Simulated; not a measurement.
# SiRuN3: from a guess to a relaxed structure, part 2 of 3

The task: take a trial cell of SiRuN3 to zero force and stress.

DFT PBE, scalar-relativistic, plane waves, PAW.

## 3. A loose first relaxation

File input.yaml:

```yaml
crystal:
  lattice:
    - [2.49858297, 1.44255755, 2.30263784]
    - [-2.49858297, 1.44255755, 2.30263784]
    - [0.0, -2.8851151, 2.30263784]
  atoms:
    - { symbol: Si, position: [0.0, 0.0, 0.0] }
    - { symbol: Ru, position: [0.5, 0.5, 0.5], spin: 1.0 }
    - { symbol: "N", position: [0.625, 0.625, 0.125] }
    - { symbol: "N", position: [0.125, 0.625, 0.625] }
    - { symbol: "N", position: [0.625, 0.125, 0.625] }
basis:
  ecutwfc: 420
kpoints:
  mp_grid: { grid: [6, 6, 6] }
hamiltonian:
  xc: pbe
scf:
  occupations: { method: gaussian, width: 0.1 }
  lower_state_search: "off"
output:
  forces: true
  stress: true
  eigenvalues: true
  populations: true
magnetization:
  spin_polarized: true
relax:
  adjacent_minimum: "off"
  f_tol: 0.04
  max_steps: 70
  cell: { stress_tol: 0.4 }
```

Started as:

```
$ dft run input.yaml --threads 1 --pin off --max-ram 2560MiB --backend cpu --events-out ev --progress --plain --runs-dir out
```

What it wrote:

```text
Warning: RAYON_NUM_THREADS=1 ignored (pool sized by the plan → 1); use --threads N
Engine: dft, aarch64-unknown-linux-gnu
Pseudopotentials: kind: paw
Pseudopotential: Si, paw, valence charge 4, recommended cutoff 420 eV (normal), Si.paw
Pseudopotential: Ru, paw, valence charge 16, recommended cutoff 420 eV (normal), Ru.paw
Pseudopotential: N, paw, valence charge 5, recommended cutoff 420 eV (normal), N.paw
Functional definition: PBE
  parameter kappa = 0.804
  parameter beta = 0.06672455060314922
  exchange = pbe_x(kappa = kappa, mu = beta*pi^2/3)
  correlation = pbe_c(beta = beta)
Crystal: 5 atoms, lattice volume = 49.797 Å³
Basis set: ecut = 420 eV, 955 PW (Γ), exchange–correlation on 50×50×50 points (8 copies of the dense FFT grid, shifted against one another)
Bands: 23, of which v1, the nominal top of the filled ones, is band 18 counted from 1 (17 counted from 0)
Symmetry: 6 space group operations
Space group: R3m (ITA 160), of the structure as read, at distance tolerance 3.7e-5 Å
Magnetic group: BNS 160.65 (UNI 1295), of the structure as read, at distance tolerance 3.7e-5 Å
k-points: 32 of 216 (time reversal used)
Non-local potential: Si, projectors of the file, l = 0: 2, l = 1: 2, l = 2: 2
Non-local potential: Ru, projectors of the file, l = 0: 3, l = 1: 2, l = 2: 2, l = 3: 1
Non-local potential: N, projectors of the file, l = 0: 2, l = 1: 2, l = 2: 1
PAW form: soft (Blöchl's): semilocal exchange-correlation on the pseudo side does not see the compensation charge
PAW one-centre angular grid: Si, 110 points (default); XC on 64 Gauss nodes
PAW one-centre angular grid: Ru, 590 points (default); XC on 64 Gauss nodes
PAW one-centre angular grid: N, 110 points (default); XC on 64 Gauss nodes
Initial density: superposition of atomic densities (chi_scale 0.1, normalization cell, long waves kept (reshape's long-wave potential 0.00 eV rms))
Starting moments: Σ|m| = 1 μB on 1 of 5 sites
Initial wavefunctions: pseudopotential atomic-orbital guess
Functional: x = pbe(κ = 0.804, μ = 0.2195149727645171), c = pbe(β = 0.06672455060314922)
SCF iter   1: F=—  HF=-7655.737654 eV  |F-HF|=—  |Δ(HF+E_count)|=         —  Δρ=1.11e-1 (↑1.11e-1 ↓9.29e-2)  dr2=1.77e1  dr2_m=3.34e-1  M=0.313 μB ∫|m|=0.356 μB  β_m=0.30  ethr=3.10e-3  ⟨swp⟩=5.4  Hψ=6877  notcnv=0
preconditioner: auto → Kerker (q_TF=auto, 2.573 Å⁻¹)  [metal: Δε(μ)=0.025 eV  Ē_g=12.242 eV  σ=0.100 eV  W_gap=0.14  n_scr=18 (ndim 8)  ℏωp=27.3 eV  f_vac=0.000  D(μ)=1.64/eV (n_scr^D=12)]
spin=Collinear: Kerker preconditioning applied to the charge; magnetization (m = ρ↑ − ρ↓) channel mixes plain (no charge-response kernel on spin).
SCF iter   2: F=—  HF=-7652.316803 eV  |F-HF|=—  |Δ(HF+E_count)|=    3.42e0  Δρ=5.17e-2 (↑5.17e-2 ↓4.57e-2)  dr2=3.13e0  dr2_m=2.10e-1  M=0.202 μB ∫|m|=0.244 μB  β_m=0.30  ethr=3.10e-3  ⟨swp⟩=2.8  Hψ=3231  notcnv=0  defer=62
SCF iter   3: F=—  HF=-7651.665265 eV  |F-HF|=—  |Δ(HF+E_count)|=   6.52e-1  Δρ=2.93e-2 (↑1.87e-2 ↓2.93e-2)  dr2=3.71e-1  dr2_m=1.30e-1  M=0.126 μB ∫|m|=0.166 μB  β_m=0.30  ethr=3.10e-3  ⟨swp⟩=2.1  Hψ=2828  notcnv=0  defer=61
SCF iter   4: F=—  HF=-7651.635102 eV  |F-HF|=—  |Δ(HF+E_count)|=   3.02e-2  Δρ=1.60e-2 (↑1.60e-2 ↓1.10e-2)  dr2=4.15e-2  dr2_m=7.48e-2  M=0.092 μB ∫|m|=0.131 μB  β_m=0.30  ethr=1.06e-3  ⟨swp⟩=2.5  Hψ=2983  notcnv=0  defer=60
SCF iter   5: F=—  HF=-7651.643934 eV  |F-HF|=—  |Δ(HF+E_count)|=   8.83e-3  Δρ=1.07e-2 (↑1.07e-2 ↓9.54e-3)  dr2=1.17e-2  dr2_m=4.24e-2  M=0.073 μB ∫|m|=0.106 μB  β_m=0.30  ethr=1.19e-4  ⟨swp⟩=1.9  Hψ=1978  notcnv=0  defer=60
SCF iter   6: F=—  HF=-7651.651835 eV  |F-HF|=—  |Δ(HF+E_count)|=   7.90e-3  Δρ=7.39e-3 (↑7.39e-3 ↓7.33e-3)  dr2=1.08e-3  dr2_m=2.45e-2  M=0.059 μB ∫|m|=0.085 μB  β_m=0.30  ethr=3.34e-5  ⟨swp⟩=2.5  Hψ=2315  notcnv=0  defer=60
SCF iter   7: F=—  HF=-7651.655813 eV  |F-HF|=—  |Δ(HF+E_count)|=   3.98e-3  Δρ=5.84e-3 (↑5.34e-3 ↓5.84e-3)  dr2=5.10e-4  dr2_m=1.41e-2  M=0.047 μB ∫|m|=0.068 μB  β_m=0.30  ethr=3.08e-6  ⟨swp⟩=2.0  Hψ=2351  notcnv=0  defer=60
Mixer restart at iter 7: flushing history
spin-set hold released at iteration 7 (site moments contracting): the magnetisation degrees of freedom join the quasi-Newton model from the next iteration; the mixer history was flushed
SCF iter   8: F=—  HF=-7651.658016 eV  |F-HF|=—  |Δ(HF+E_count)|=   2.20e-3  Δρ=4.37e-3 (↑4.15e-3 ↓4.37e-3)  dr2=2.51e-4  dr2_m=8.21e-3  M=0.038 μB ∫|m|=0.055 μB  β_m=0.65  ethr=1.46e-6  ⟨swp⟩=1.6  Hψ=1832  notcnv=0  defer=60
SCF iter   9: F=—  HF=-7651.661361 eV  |F-HF|=—  |Δ(HF+E_count)|=   3.35e-3  Δρ=3.88e-4 (↑2.05e-4 ↓3.88e-4)  dr2=6.08e-5  dr2_m=3.03e-5  M=0.004 μB ∫|m|=0.007 μB  β_m=0.65  ethr=7.18e-7  ⟨swp⟩=3.0  Hψ=2752  notcnv=0  defer=60
SCF iter  10: F=—  HF=-7651.661389 eV  |F-HF|=—  |Δ(HF+E_count)|=   2.72e-5  Δρ=1.64e-4 (↑1.64e-4 ↓1.28e-4)  dr2=9.49e-6  dr2_m=8.37e-6  M=0.002 μB ∫|m|=0.004 μB  β_m=0.82  ethr=1.74e-7  ⟨swp⟩=2.3  Hψ=2475  notcnv=0  defer=60
SCF iter  11: F=—  HF=-7651.661400 eV  |F-HF|=—  |Δ(HF+E_count)|=   1.13e-5  Δρ=5.29e-5 (↑3.40e-5 ↓5.29e-5)  dr2=1.98e-6  dr2_m=5.43e-7  M=0.001 μB ∫|m|=0.001 μB  β_m=0.91  ethr=2.71e-8  ⟨swp⟩=2.0  Hψ=2317  notcnv=0  defer=60
SCF iter  12: F=—  HF=-7651.661401 eV  |F-HF|=—  |Δ(HF+E_count)|=   8.51e-7  Δρ=7.33e-6 (↑7.33e-6 ↓7.02e-6)  dr2=1.66e-7  dr2_m=2.53e-9  M=0.000 μB ∫|m|=0.000 μB  β_m=0.96  ethr=5.67e-9  ⟨swp⟩=2.0  Hψ=2300  notcnv=0  defer=60
iter 13 did not close the SCF: its close was put off for a magnetic moment that had not settled (scf_convergence_deferred on its scf_iter line)
SCF iter  13: F=-7651.661401 eV  HF=-7651.661401 eV  |F-HF|=3.17e-10  |Δ(HF+E_count)|=   1.59e-8  Δρ=2.15e-6 (↑2.15e-6 ↓1.23e-6)  dr2=3.98e-9  dr2_m=6.73e-10  M=-0.000 μB ∫|m|=0.000 μB  β_m=0.98  ethr=2.86e-10  ⟨swp⟩=9.0  Hψ=6524  notcnv=0
SCF iter  14: F=-7651.661401 eV  HF=-7651.661401 eV  |F-HF|=2.64e-11  |Δ(HF+E_count)|=  9.51e-10  Δρ=4.02e-7 (↑2.73e-7 ↓4.02e-7)  dr2=1.06e-10  dr2_m=2.66e-11  M=-0.000 μB ∫|m|=0.000 μB  ethr=1.14e-11  ⟨swp⟩=1.2  Hψ=3906  notcnv=0
WARN: the starting moments were not kept: the SCF closed with an absolute magnetisation of 6.9e-6 μB, where they sum to 1 μB in size (1 site). That is at most 0.1 of that sum. Measured as dr2_m measures the in/out step, that magnetisation stands 6.1e-12 eV from none, at or under the dr2_threshold of 1.0e-7 eV: it is no larger than a step whose dr2_m would equal this threshold. The system may hold no moment; this SCF shows only that its start led to no more than that. To try another start: raise the starting moments (crystal.atoms[].spin, magnetization.per_species, magnetization.initial_magnetization, or on a non-collinear deck that types none of these the spinor_matrix: blocks that start its atoms; where the total moment is fixed, keep their sum and leave initial_magnetization as it is; typed ones take the place of any that the run laid by itself, positive ones on a crystal's lanthanoids without a Hubbard term where scf.initial_density.shell_occupations: [] is typed) or, if the notice of its spin-set hold's release reads "site moments contracting" or "site moments show no strong build", lengthen the hold (scf.mixing.spin_hold: { on: { confirm: 4 } }). Each may lead to a state that holds a moment. A second SCF, from the converged charge density, with the starting moments and any scf.initial_density.shell_occupations laid on it anew, would have followed, and was not run: the deck does not ask for one (magnetization.retry_lost_moments is false, the default). To let it run, set magnetization.retry_lost_moments: true and run the deck again, where that key's refused combinations let it; where memory then withholds it, that run's warning says so.
SCF 1 converged in 14 iterations: F = -7651.661401 eV  dr2 = 1.06e-10
relax step   1: F+E_penalty+E_count = -7651.66140076 eV  Δ(F+E_penalty+E_count) = +0.000e0 eV  max|allowed force component| = 2.289e1 eV/Å  Δτ_max = 0.0000 Å  P = +128.818 GPa  Ω = 49.797 Å³  (14 SCF iters, dr2 threshold 1.00e-7 eV, accepted)
[... from here on, the SCF cycles and remarks between the steps are left out ...]
relax step   2: F+E_penalty+E_count = -7659.86894377 eV  Δ(F+E_penalty+E_count) = -8.208e0 eV  max|allowed force component| = 8.172e0 eV/Å  Δτ_max = 0.0969 Å  P = +36.097 GPa  Ω = 55.234 Å³  energy of the carried Pulay correction = -1.957e-2 eV  (9 SCF iters, dr2 threshold 5.00e-7 eV, accepted)
relax step   3: F+E_penalty+E_count = -7662.10699999 eV  Δ(F+E_penalty+E_count) = -2.238e0 eV  max|allowed force component| = 2.797e0 eV/Å  Δτ_max = 0.1984 Å  P = +7.554 GPa  Ω = 59.236 Å³  energy of the carried Pulay correction = -3.273e-2 eV  (9 SCF iters, dr2 threshold 5.00e-7 eV, accepted)
relax step   4: F+E_penalty+E_count = -7662.84657656 eV  Δ(F+E_penalty+E_count) = -7.396e-1 eV  max|allowed force component| = 8.013e-1 eV/Å  Δτ_max = 0.1982 Å  P = +7.914 GPa  Ω = 59.909 Å³  energy of the carried Pulay correction = -3.485e-2 eV  (11 SCF iters, dr2 threshold 5.00e-7 eV, accepted)
relax step   5: F+E_penalty+E_count = -7662.97931692 eV  Δ(F+E_penalty+E_count) = -1.327e-1 eV  max|allowed force component| = 6.995e-1 eV/Å  Δτ_max = 0.0974 Å  P = +3.101 GPa  Ω = 62.300 Å³  energy of the carried Pulay correction = -4.218e-2 eV  (10 SCF iters, dr2 threshold 5.00e-7 eV, accepted)
relax step   6: F+E_penalty+E_count = -7663.01017351 eV  Δ(F+E_penalty+E_count) = -3.086e-2 eV  max|allowed force component| = 5.243e-1 eV/Å  Δτ_max = 0.0227 Å  P = +2.070 GPa  Ω = 62.978 Å³  energy of the carried Pulay correction = -4.421e-2 eV  (9 SCF iters, dr2 threshold 5.00e-7 eV, accepted)
relax step   7: F+E_penalty+E_count = -7663.02768085 eV  Δ(F+E_penalty+E_count) = -1.751e-2 eV  max|allowed force component| = 2.042e-1 eV/Å  Δτ_max = 0.0240 Å  P = +0.833 GPa  Ω = 63.929 Å³  energy of the carried Pulay correction = -4.700e-2 eV  (10 SCF iters, dr2 threshold 5.00e-7 eV, accepted)
relax step   8: F+E_penalty+E_count = -7663.02764292 eV  Δ(F+E_penalty+E_count) = +3.793e-5 eV  max|allowed force component| = 9.819e-2 eV/Å  Δτ_max = 0.0076 Å  P = +0.440 GPa  Ω = 64.381 Å³  energy of the carried Pulay correction = -4.832e-2 eV  (8 SCF iters, dr2 threshold 5.00e-7 eV, accepted)
relax step   9: F+E_penalty+E_count = -7663.02743633 eV  Δ(F+E_penalty+E_count) = +2.066e-4 eV  max|allowed force component| = 1.417e-1 eV/Å  Δτ_max = 0.0106 Å  P = -0.856 GPa  Ω = 64.470 Å³  energy of the carried Pulay correction = -4.858e-2 eV  (7 SCF iters, dr2 threshold 5.00e-7 eV, accepted)
relax step  10: F+E_penalty+E_count = -7663.02866962 eV  Δ(F+E_penalty+E_count) = -1.233e-3 eV  max|allowed force component| = 1.769e-2 eV/Å  Δτ_max = 0.0094 Å  P = +0.047 GPa  Ω = 64.395 Å³  energy of the carried Pulay correction = -4.836e-2 eV  (7 SCF iters, dr2 threshold 5.00e-7 eV, accepted)
relax step  11: F+E_penalty+E_count = -7663.19801528 eV  Δ(F+E_penalty+E_count) = -1.693e-1 eV  max|allowed force component| = 1.906e-2 eV/Å  Δτ_max = 0.0000 Å  P = +3.214 GPa  Ω = 64.395 Å³  stress off target by 3.78e0 GPa  SCF on the basis re-selected at this cell (its energy is not comparable with the rows above)  (7 SCF iters)
relax step  12: F+E_penalty+E_count = -7663.21383822 eV  Δ(F+E_penalty+E_count) = -1.582e-2 eV  max|allowed force component| = 7.510e-2 eV/Å  Δτ_max = 0.0503 Å  P = +0.384 GPa  Ω = 66.633 Å³  energy of the carried Pulay correction = -6.781e-3 eV  (9 SCF iters, dr2 threshold 5.00e-7 eV, accepted)
relax step  13: F+E_penalty+E_count = -7663.21358210 eV  Δ(F+E_penalty+E_count) = +2.561e-4 eV  max|allowed force component| = 2.903e-2 eV/Å  Δτ_max = 0.0036 Å  P = -0.014 GPa  Ω = 66.878 Å³  energy of the carried Pulay correction = -7.638e-3 eV  (8 SCF iters, dr2 threshold 3.53e-7 eV, accepted)
relax step  14: F+E_penalty+E_count = -7663.22136632 eV  Δ(F+E_penalty+E_count) = -7.784e-3 eV  max|allowed force component| = 2.887e-2 eV/Å  Δτ_max = 0.0000 Å  P = +0.002 GPa  Ω = 66.878 Å³  stress off target by 2.93e-2 GPa  SCF on the basis re-selected at this cell (its energy is not comparable with the rows above)  (5 SCF iters)
basis re-selected at this cell: Δ(F+E_penalty+E_count) = -7.784e-3 eV, ΔP = +0.017 GPa vs the last step (what re-selecting the basis moved, of the pressure what is left beyond the Pulay correction that the steps carried, after the strain that the cell walked since its last selection, with what the two solves' SCF thresholds leave and, on support functions, any second-order correction that the steps lacked; it is no measure of the basis error at this ecutwfc). The dense FFT grid was sized anew with the basis: this SCF ran on 30×30×30 points, the steps before it on 27×27×27, so part of this shift can come from that change (see relax.cell in the input reference). This SCF's stress stands 2.93e-2 GPa from its target on what of the cell is left free (relax.cell.stress_tol is 4.00e-1 GPa) and its largest allowed force component is 2.89e-2 eV/Å (relax.f_tol is 4.00e-2 eV/Å): within both
SCF converged after 5 iterations
Magnetization: -0.0000 μB (17.5000 up, 17.5000 down)
Absolute magnetization: 0.0000 μB (∫|ρ↑−ρ↓|, with the PAW one-centre terms)
Spin contamination: 0.0000 ħ² per cell (⟨S²⟩ above its minimum at these occupations)
Per-site moments (μB) at R_I (Å): [(-2.6707332642981134e-8, 0.7131922099656289), (-1.9282416729817226e-6, 0.7722724017675936), (3.5817717624360495e-8, 0.7131922099656289), (3.581771761551977e-8, 0.713192209965629), (3.581771760913583e-8, 0.713192209965629)]
Free energy (F): -7663.221366 eV
Harris-Foulkes:  -7663.221366 eV  (|F-HF|=6.96e-10)
Internal energy: -7663.207656 eV  (E = F + TS)
E sigma→0 (E₀):  -7663.214511 eV
Entropy (-TS):   -0.013711 eV (-2.742 meV/atom)
Fermi energy:    8.297022 eV
--- Per-component energies (eV) ---
  E_band       = -295.261151
  E_kinetic    = 937.956697
  E_local      = -3356.400645  (includes V_loc(G=0)·N_el)
  E_nonlocal   = 506.286801
  E_hartree    = 1202.416771
  E_xc         = -421.902709
  E_vxc        = -509.447642  (∫ρ·V_xc dr)
  E_paw        = -4353.127006  (= ΣΔE_a)
  E_vpaw       = -278.490969  (= ΣTr[D̂ρ^β])
  E_aug_tail   = 0.000090  (compensation charges beyond the density's cutoff)
  E_ewald      = -2178.437656
  E_smearing   = -0.013711  (= −TS)
  E_closure    = -0.000000  (closes the sum)
  Σ components = -7663.221366   (vs F -7663.221366, Δ=0.00e0)
--- Forces (eV/Å), atoms counted from 1 ---
  atom   1  Si     0.00000000    -0.00000000     0.00117356
  atom   2  Ru    -0.00000000    -0.00000000    -0.00211019
  atom   3  N     -0.00000000    -0.02886709     0.00030449
  atom   4  N      0.02499963     0.01443354     0.00030449
  atom   5  N     -0.02499963     0.01443354     0.00030449
  max |Σ_I F_I| component: 2.32e-5 eV/Å
--- Stress (GPa, compression-positive) ---
        0.018028       0.000000       0.000000
        0.000000       0.018028      -0.000000
        0.000000      -0.000000      -0.029333
  P = ⅓ Tr σ = 0.0022 GPa (0.022 kbar)
--- Band table (eV; the first three rows and the last of 64) ---
  k-point 0 ↑: bands = ["-65.6527", "-35.7464", "-35.7464", "-35.4838", "-8.5832", "-6.1483", "-6.1483", "1.0242", "3.4326", "3.4326", "3.7425", "3.9765", "3.9765", "4.9581", "4.9581", "7.2246", "7.3597", "8.6016", "8.6016", "9.9114", "10.6344", "10.6344", "14.0248"]
  k-point 1 ↑: bands = ["-65.6527", "-35.7476", "-35.7463", "-35.4845", "-8.4776", "-6.1634", "-6.1348", "0.8719", "3.1389", "3.3787", "3.5618", "3.7158", "4.3210", "5.0255", "5.2076", "7.0995", "7.3982", "8.1334", "8.9211", "9.7106", "10.6088", "11.1490", "13.9538"]
  k-point 2 ↑: bands = ["-65.6526", "-35.7500", "-35.7460", "-35.4858", "-8.2429", "-6.2199", "-6.1074", "0.6483", "2.9214", "3.2661", "3.2898", "3.3657", "4.2527", "5.0532", "5.5680", "6.7081", "7.3586", "8.5293", "9.4604", "9.6543", "10.5318", "11.1770", "13.7244"]
  k-point 31 ↓: bands = ["-65.6524", "-35.7528", "-35.7528", "-35.4918", "-7.3939", "-5.9721", "-5.9721", "0.7187", "1.8002", "1.8002", "1.8342", "2.5119", "2.5119", "6.0071", "6.7877", "6.7877", "8.3491", "8.4135", "8.4135", "9.5101", "12.7031", "12.7031", "16.5929"]
--- Relaxed structure (12 steps of the walk, 12 accepted, 2 SCFs on fresh bases) ---
  F+E_penalty+E_count = -7663.22136632 eV   max|allowed force component| = 2.887e-2 eV/Å   (the final SCF, on the basis selected at the relaxed cell)
  cell:  # Å, volume = 66.8783 Å³
    - [2.8092879273812192, 1.6219431411047127, 2.446256266847169]
    - [-2.8092879273812192, 1.6219431411047127, 2.446256266847169]
    - [-1.925220567054512e-33, -3.243886282209426, 2.446256266847169]
  atoms:
    - { symbol: Si, position: [-0.09088405812348702, -0.09088405812348702, -0.09088405812348699] }
    - { symbol: Ru, position: [0.5682902075476287, 0.5682902075476287, 0.5682902075476286] }
    - { symbol: N, position: [0.6420575141119295, 0.6420575141119295, 0.11347882235199924] }
    - { symbol: N, position: [0.11347882235199924, 0.6420575141119295, 0.6420575141119294] }
    - { symbol: N, position: [0.6420575141119295, 0.1134788223519993, 0.6420575141119294] }
--- Löwdin populations: 5 sites ---
  site symbol       q [e]    m [muB]
     0     Si      2.9188    -0.0000
     1     Ru     14.8965    -0.0000
     2      N      5.6431     0.0000
     3      N      5.6431     0.0000
     4      N      5.6431     0.0000
  spilling = 0.007299 (of n_electrons = 35.000000)
```

It took 2.8 min on 1 thread of Arm Neoverse V1, shared host; peak memory 0.41 GiB.

Step by step:

```
step  energy from step 1 (eV/cell)  largest force component (eV/Å)  pressure (GPa)  volume (Å³)
   1                        0.0000                         22.8852          128.82        49.80
   2                       -8.2075                          8.1716           36.10        55.23
   3                      -10.4456                          2.7967            7.55        59.24
   4                      -11.1852                          0.8013            7.91        59.91
   5                      -11.3179                          0.6995            3.10        62.30
   6                      -11.3488                          0.5243            2.07        62.98
   7                      -11.3663                          0.2042            0.83        63.93
   8                      -11.3662                          0.0982            0.44        64.38
   9                      -11.3660                          0.1417           -0.86        64.47
  10                      -11.3673                          0.0177            0.05        64.39
  11                      -11.5366                          0.0191            3.21        64.39
  12                      -11.5524                          0.0751            0.38        66.63
  13                      -11.5522                          0.0290           -0.01        66.88
  14                      -11.5600                          0.0289            0.00        66.88
```

Step 1 is the start. Steps 11, 14 each repeat the geometry before them on a plane-wave basis chosen anew, so the energy can jump there without any move.

Lengths and angles in the start's conventional setting:

|  | before | after | change |
| --- | --- | --- | --- |
| a (Å) | 4.997 | 5.619 | +12.4 % |
| b (Å) | 4.997 | 5.619 | +12.4 % |
| c (Å) | 6.908 | 7.339 | +6.2 % |
| volume (Å³/atom) | 9.96 | 13.38 | +34.3 % |
| shortest distance (Å) | 1.471 | 1.729 | +17.5 % |
| space group (0.01 Å) | R3m | R3m | same |

Forces and stress were held to the start's 6 operations: a distortion of lower symmetry was not tested.

By site:

| atom | Löwdin electrons |
| --- | --- |
| Si1 | 2.92 |
| Ru2 | 14.90 |
| N3 | 5.64 |
| N4 | 5.64 |
| N5 | 5.64 |

The Löwdin counts miss 0.26 of the 35 electrons, which the atomic orbitals do not span, so they are no charges.

(Part 2 of 3 ends here.)
